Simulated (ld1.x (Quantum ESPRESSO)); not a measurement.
# Pseudopotential generation for Au: PAW, LDA (PW92), part 2 of 2

Aim: build the potential from the settings below, then test how well it stands in for the atom: other configurations, scattering, ghost states and the plane-wave cutoff that it needs.

ld1.x (Quantum ESPRESSO) 7.5; LDA (PW92), scalar-relativistic. Step numbers count through all parts.

## (3) Testing the new file in other configurations

Input file Au.test.in:

```
 &input
   title='Au', zed=79., rel=1, dft='PW', iswitch=2,
   config='[Xe] 4f14 5d10 6s1 6p0'
 /
 &test
   file_pseudo='Au.UPF', nconf=10,
   configts(1)='5s2 5p6 5d10 6s1 6p0',
   configts(2)='5s2 5p6 5d10 6s0 6p0',
   configts(3)='5s2 5p6 5d9 6s0 6p0',
   configts(4)='5s2 5p6 5d8 6s0 6p0',
   configts(5)='5s2 5p6 5d9 6s2 6p0',
   configts(6)='5s2 5p5 5d10 6s1 6p0',
   configts(7)='5s2 5p6 5d10 6s0.5 6p0',
   configts(8)='5s2 5p6 5d10 6s0 6p1',
   configts(9)='5s2 5p6 5d10 6s1 6p0', lsdts(9)=1,
   configts(10)='5s2 5p6 5d9 6s0 6p0', lsdts(10)=1
 /
```

The run is started by

```bash
$ ld1.x < Au.test.in > Au.test.out
```

Au.test.out, the pseudopotential blocks, each with the warnings that came before it:

```text
     ---------------------- Testing the pseudopotential ----------------------

     Au
     scalar relativistic calculation

     atomic number is 79.00   valence charge is 19.00
     dft =SLA  PW   NOGX NOGC   lsd =0 sic =0 latt =0  beta=0.20 tr2=1.0E-14
     mesh =1279 r(mesh) = 100.03820 xmin = -7.00 dx = 0.01250

     n l     nl             e AE (Ry)        e PS (Ry)    De AE-PS (Ry)
     1 0     5S   1( 2.00)       -7.99500       -7.99494       -0.00005
     2 1     5P   1( 6.00)       -4.41437       -4.41437       -0.00001
     3 2     5D   1(10.00)       -0.52300       -0.52299       -0.00001
     2 0     6S   1( 1.00)       -0.44708       -0.44708       -0.00000
     3 1     6P   1( 0.00)       -0.06483       -0.06483       -0.00000

     eps = 3.4E-15  iter =  6

     Etot =  -38002.725966 Ry,  -19001.362983 Ha, -517053.427329 eV
     Etotps =  -941.459729 Ry,    -470.729864 Ha,  -12809.212154 eV

     Ekin =     464.101908 Ry,     232.050954 Ha,    6314.428137 eV
     Encl =    -935.588497 Ry,    -467.794248 Ha,  -12729.329977 eV
     Ehrt =     233.636111 Ry,     116.818055 Ha,    3178.781223 eV
     Ecxc =    -703.609250 Ry,    -351.804625 Ha,   -9573.091537 eV

     ---------------------- End of pseudopotential test ----------------------

     ---------------------- Testing the pseudopotential ----------------------

     Au
     [...]
     n l     nl             e AE (Ry)        e PS (Ry)    De AE-PS (Ry)
     1 0     5S   1( 2.00)       -8.62488       -8.62434       -0.00054
     2 1     5P   1( 6.00)       -5.04739       -5.04603       -0.00136
     3 2     5D   1(10.00)       -1.14804       -1.14797       -0.00007
     2 0     6S   1( 0.00)       -0.99927       -0.99931        0.00004
     3 1     6P   1( 0.00)       -0.50587       -0.50606        0.00019

     eps = 7.5E-15  iter = 20

     Etot =  -38002.008095 Ry,  -19001.004048 Ha, -517043.660203 eV
     Etotps =  -940.741555 Ry,    -470.370778 Ha,  -12799.440909 eV
     dEtot_ae =       0.717871 Ry
     dEtot_ps =       0.718173 Ry,   Delta E=      -0.000303 Ry

     [...]
     ---------------------- End of pseudopotential test ----------------------

     ---------------------- Testing the pseudopotential ----------------------

     Au
     [...]
     n l     nl             e AE (Ry)        e PS (Ry)    De AE-PS (Ry)
     1 0     5S   1( 2.00)       -9.58883       -9.59013        0.00130
     2 1     5P   1( 6.00)       -5.99869       -5.99977        0.00109
     3 2     5D   1( 9.00)       -2.03069       -2.03091        0.00023
     2 0     6S   1( 0.00)       -1.70272       -1.70273        0.00001
     3 1     6P   1( 0.00)       -1.08879       -1.09058        0.00179

     eps = 2.9E-15  iter = 12

     Etot =  -38000.427725 Ry,  -19000.213863 Ha, -517022.158170 eV
     Etotps =  -939.160965 Ry,    -469.580483 Ha,  -12777.935886 eV
     dEtot_ae =       2.298241 Ry
     dEtot_ps =       2.298763 Ry,   Delta E=      -0.000522 Ry

     [...]
     ---------------------- End of pseudopotential test ----------------------

     ---------------------- Testing the pseudopotential ----------------------

     Au
     [...]
     n l     nl             e AE (Ry)        e PS (Ry)    De AE-PS (Ry)
     1 0     5S   1( 2.00)      -10.66374      -10.66962        0.00588  !
     2 1     5P   1( 6.00)       -7.05474       -7.06115        0.00641  !
     3 2     5D   1( 8.00)       -3.00765       -3.00929        0.00164
     2 0     6S   1( 0.00)       -2.47611       -2.47653        0.00043
     3 1     6P   1( 0.00)       -1.75178       -1.76020        0.00842  !

     eps = 1.3E-15  iter = 15

     Etot =  -37997.916235 Ry,  -18998.958117 Ha, -516987.987600 eV
     Etotps =  -936.648128 Ry,    -468.324064 Ha,  -12743.746987 eV
     dEtot_ae =       4.809731 Ry
     dEtot_ps =       4.811601 Ry,   Delta E=      -0.001870 Ry

     [...]
     ---------------------- End of pseudopotential test ----------------------

     ---------------------- Testing the pseudopotential ----------------------

     Au
     [...]
     n l     nl             e AE (Ry)        e PS (Ry)    De AE-PS (Ry)
     1 0     5S   1( 2.00)       -8.20603       -8.20729        0.00126
     2 1     5P   1( 6.00)       -4.61367       -4.61646        0.00278
     3 2     5D   1( 9.00)       -0.67313       -0.67326        0.00013
     2 0     6S   1( 2.00)       -0.51123       -0.51117       -0.00006
     3 1     6P   1( 0.00)       -0.09118       -0.09113       -0.00005

     eps = 8.0E-15  iter = 17

     Etot =  -38002.607774 Ry,  -19001.303887 Ha, -517051.819250 eV
     Etotps =  -941.341708 Ry,    -470.670854 Ha,  -12807.606402 eV
     dEtot_ae =       0.118192 Ry
     dEtot_ps =       0.118021 Ry,   Delta E=       0.000171 Ry

     [...]
     ---------------------- End of pseudopotential test ----------------------

     Warning: n=1, l=0 expected 0 nodes, found 1
     Warning: n=2, l=1 expected 0 nodes, found 1
     ---------------------- Testing the pseudopotential ----------------------

     Au
     [...]
     n l     nl             e AE (Ry)        e PS (Ry)    De AE-PS (Ry)
     1 0     5S   1( 2.00)       -8.99997       -9.02018        0.02021  !
     2 1     5P   1( 5.00)       -5.38509       -5.39073        0.00564  !
     3 2     5D   1(10.00)       -1.38332       -1.38625        0.00293
     2 0     6S   1( 1.00)       -1.09524       -1.09428       -0.00096
     3 1     6P   1( 0.00)       -0.56264       -0.56361        0.00097

     eps = 2.0E-15  iter = 12

     Etot =  -37997.845573 Ry,  -18998.922786 Ha, -516987.026198 eV
     Etotps =  -936.571424 Ry,    -468.285712 Ha,  -12742.703384 eV
     dEtot_ae =       4.880393 Ry
     dEtot_ps =       4.888304 Ry,   Delta E=      -0.007911 Ry

     [...]
     ---------------------- End of pseudopotential test ----------------------

     ---------------------- Testing the pseudopotential ----------------------

     Au
     [...]
     n l     nl             e AE (Ry)        e PS (Ry)    De AE-PS (Ry)
     1 0     5S   1( 2.00)       -8.29879       -8.29848       -0.00031
     2 1     5P   1( 6.00)       -4.71981       -4.71916       -0.00066
     3 2     5D   1(10.00)       -0.82544       -0.82540       -0.00003
     2 0     6S   1( 0.50)       -0.71562       -0.71564        0.00002
     3 1     6P   1( 0.00)       -0.27428       -0.27433        0.00005

     eps = 2.4E-15  iter = 16

     Etot =  -38002.436121 Ry,  -19001.218060 Ha, -517049.483783 eV
     Etotps =  -941.169757 Ry,    -470.584879 Ha,  -12805.266894 eV
     dEtot_ae =       0.289845 Ry
     dEtot_ps =       0.289971 Ry,   Delta E=      -0.000126 Ry

     [...]
     ---------------------- End of pseudopotential test ----------------------

     ---------------------- Testing the pseudopotential ----------------------

     Au
     [...]
     n l     nl             e AE (Ry)        e PS (Ry)    De AE-PS (Ry)
     1 0     5S   1( 2.00)       -8.15277       -8.15258       -0.00019
     2 1     5P   1( 6.00)       -4.57359       -4.57246       -0.00113
     3 2     5D   1(10.00)       -0.67538       -0.67523       -0.00014
     2 0     6S   1( 0.00)       -0.56207       -0.56199       -0.00009
     3 1     6P   1( 1.00)       -0.14776       -0.14775       -0.00001

     eps = 7.8E-15  iter = 20

     Etot =  -38002.329336 Ry,  -19001.164668 Ha, -517048.030903 eV
     Etotps =  -941.062999 Ry,    -470.531499 Ha,  -12803.814373 eV
     dEtot_ae =       0.396630 Ry
     dEtot_ps =       0.396730 Ry,   Delta E=      -0.000100 Ry

     [...]
     ---------------------- End of pseudopotential test ----------------------

     ---------------------- Testing the pseudopotential ----------------------

     Au
     [...]
     n l     nl             e AE (Ry)        e PS (Ry)    De AE-PS (Ry)
     1 0     5S   1( 1.00)       -7.99356       -7.99347       -0.00008
     2 1     5P   1( 3.00)       -4.41389       -4.41383       -0.00007
     3 2     5D   1( 5.00)       -0.53020       -0.53017       -0.00003
     2 0     6S   1( 1.00)       -0.46581       -0.46582        0.00000
     3 1     6P   1( 0.00)       -0.07735       -0.07735        0.00000
     1 0     5S   2( 1.00)       -7.99211       -7.99207       -0.00004
     2 1     5P   2( 3.00)       -4.41064       -4.41065        0.00001
     3 2     5D   2( 5.00)       -0.51153       -0.51153        0.00000
     2 0     6S   2( 0.00)       -0.42301       -0.42300       -0.00000
     3 1     6P   2( 0.00)       -0.04835       -0.04834       -0.00000

     eps = 7.1E-16  iter = 11

     Etot =  -38002.736588 Ry,  -19001.368294 Ha, -517053.571845 eV
     Etotps =  -941.470358 Ry,    -470.735179 Ha,  -12809.356781 eV
     dEtot_ae =      -0.010622 Ry
     dEtot_ps =      -0.010630 Ry,   Delta E=       0.000008 Ry

     [...]
     ---------------------- End of pseudopotential test ----------------------

     ---------------------- Testing the pseudopotential ----------------------

     Au
     [...]
     n l     nl             e AE (Ry)        e PS (Ry)    De AE-PS (Ry)
     1 0     5S   1( 1.00)       -9.60537       -9.60667        0.00129
     2 1     5P   1( 3.00)       -6.01837       -6.01932        0.00095
     3 2     5D   1( 5.00)       -2.05150       -2.05165        0.00015
     2 0     6S   1( 0.00)       -1.71519       -1.71515       -0.00003
     3 1     6P   1( 0.00)       -1.09633       -1.09822        0.00188
     1 0     5S   2( 1.00)       -9.57056       -9.57189        0.00133
     2 1     5P   2( 3.00)       -5.97719       -5.97830        0.00111
     3 2     5D   2( 4.00)       -2.00814       -2.00845        0.00031
     2 0     6S   2( 0.00)       -1.68918       -1.68925        0.00006
     3 1     6P   2( 0.00)       -1.08058       -1.08229        0.00171

     eps = 6.6E-16  iter = 15

     Etot =  -38000.438556 Ry,  -19000.219278 Ha, -517022.305531 eV
     Etotps =  -939.171760 Ry,    -469.585880 Ha,  -12778.082758 eV
     dEtot_ae =       2.287410 Ry
     dEtot_ps =       2.287968 Ry,   Delta E=      -0.000558 Ry

     [...]
     ---------------------- End of pseudopotential test ----------------------
```

Energies count from the reference configuration 5s2 5p6 5d10 6s1 6p0; the error is all-electron less pseudo. Spin-polarised rows fill open shells by Hund's rule and count from the unpolarised reference. A star marks tests that logged a warning.

| valence configuration | charge | ΔE all-electron (eV) | error AE − PS (meV) |
| --- | --- | --- | --- |
| 5s2 5p6 5d10 6s0 6p0 | +1 | 9.767 | -4.1 |
| 5s2 5p6 5d9 6s0 6p0 | +2 | 31.269 | -7.1 |
| 5s2 5p6 5d8 6s0 6p0 | +3 | 65.440 | -25 |
| 5s2 5p6 5d9 6s2 6p0 | 0 | 1.608 | +2.3 |
| 5s2 5p5 5d10 6s1 6p0 * | +1 | 66.401 | -108 |
| 5s2 5p6 5d10 6s0.5 6p0 | +0.5 | 3.944 | -1.7 |
| 5s2 5p6 5d10 6s0 6p1 | 0 | 5.396 | -1.4 |
| 5s2 5p6 5d10 6s1 6p0 (spin-polarised) | 0 | -0.145 | +0.1 |
| 5s2 5p6 5d9 6s0 6p0 (spin-polarised) | +2 | 31.122 | -7.6 |

## (4) Logarithmic derivatives

Taken from the files of the generation run. The phase is arctan(r·u′/u) with u = r·R, unwrapped, with energies in Ry. A pole is an energy at which the radial function vanishes at the test radius. The pseudo phase is shifted by a multiple of π to meet the all-electron one at the reference energy. Levels narrower than the energy grid can be missing from the poles. Left out: s, where the overlap operator is not positive , so their phases aren't trusted. The last column is the largest difference on the grid between −1 and +1 Ry.

| channel | radius (bohr) | reference (Ry) | poles AE | poles PS | window around the reference with phases within 0.05 rad (Ry) | largest difference near zero (rad) |
| --- | --- | --- | --- | --- | --- | --- |
| p | 2.40 | -0.06 | -4.34, 4.45 | -4.34, 3.11 | below 1.0 | 0.034 |
| d | 2.40 | -0.52 | 0.00 | 0.00 | below 3.2 | 0.000 |

Phases (rad) along the scan:

```csv
E (Ry),p AE,p PS,d AE,d PS
-10.00,1.433,1.432,1.439,1.439
-9.52,1.429,1.428,1.435,1.435
-9.04,1.424,1.424,1.432,1.432
-8.56,1.420,1.419,1.428,1.428
-8.08,1.414,1.414,1.424,1.424
-7.60,1.408,1.407,1.419,1.419
-7.12,1.401,1.401,1.414,1.414
-6.64,1.393,1.392,1.408,1.408
-6.16,1.383,1.382,1.401,1.402
-5.68,1.369,1.368,1.394,1.394
-5.20,1.346,1.344,1.386,1.386
-4.72,1.262,1.260,1.376,1.376
-4.24,-1.665,-1.666,1.364,1.364
-3.76,-1.756,-1.757,1.350,1.350
-3.28,-1.787,-1.789,1.331,1.331
-2.80,-1.814,-1.816,1.306,1.307
-2.32,-1.844,-1.846,1.270,1.271
-1.84,-1.881,-1.883,1.210,1.210
-1.36,-1.931,-1.933,1.075,1.075
-0.88,-2.005,-2.006,0.455,0.454
-0.40,-2.126,-2.127,-1.283,-1.283
0.08,-2.358,-2.358,-1.598,-1.598
0.56,-2.862,-2.875,-1.712,-1.712
1.04,-3.651,-3.703,-1.792,-1.792
1.52,-4.155,-4.217,-1.873,-1.873
2.00,-4.387,-4.454,-1.983,-1.981
2.48,-4.510,-4.587,-2.166,-2.159
2.96,-4.586,-4.684,-2.550,-2.521
3.44,-4.638,-4.776,-3.322,-3.248
3.92,-4.677,-4.902,-3.992,-3.931
4.40,-4.710,-5.189,-4.296,-4.256
4.88,-4.738,-6.412,-4.444,-4.414
```

## (5) Cutoff and ghost test in a Bessel basis

This step uses the generator's waves and projectors in a separate script. Basis: spherical Bessel functions vanishing at 20 bohr, q² up to the cutoff; potential fixed at the reference.

No cutoffs are read. The overlap operator is not positive in s (lowest eigenvalue -0.091), so the test is not defined there. The ghost test is not conclusive.

## (6) Results

The summary covers parts 1 to 2.

| quantity | value |
| --- | --- |
| cutoffs | not determined |
| bound ghosts | not determined |
| largest test error (AE − PS), unpolarised tests | -108 meV, for 5s2 5p5 5d10 6s1 6p0 (this test logged a warning) |
| largest phase difference near zero energy, channels read | 0.034 rad |
| lowest eigenvalue of the overlap (Bessel basis) | -0.091 (s) |

What this shows: The overlap operator is not positive definite in s, so a plane-wave run would break down once the basis is large enough. By total energies transferability is fair for so large an energy: the largest error is 108 meV on 66.4 eV, for 5s2 5p5 5d10 6s1 6p0. No cutoffs are read. Ghosts could not be judged. Near zero energy the largest phase difference among the channels read is 0.03 rad, in the p channel. All of this concerns the isolated atom, not yet a solid.

The calculation behind this took 3.5 s of wall time on one thread of Arm Neoverse V1. The machine was shared, so the time is rough.
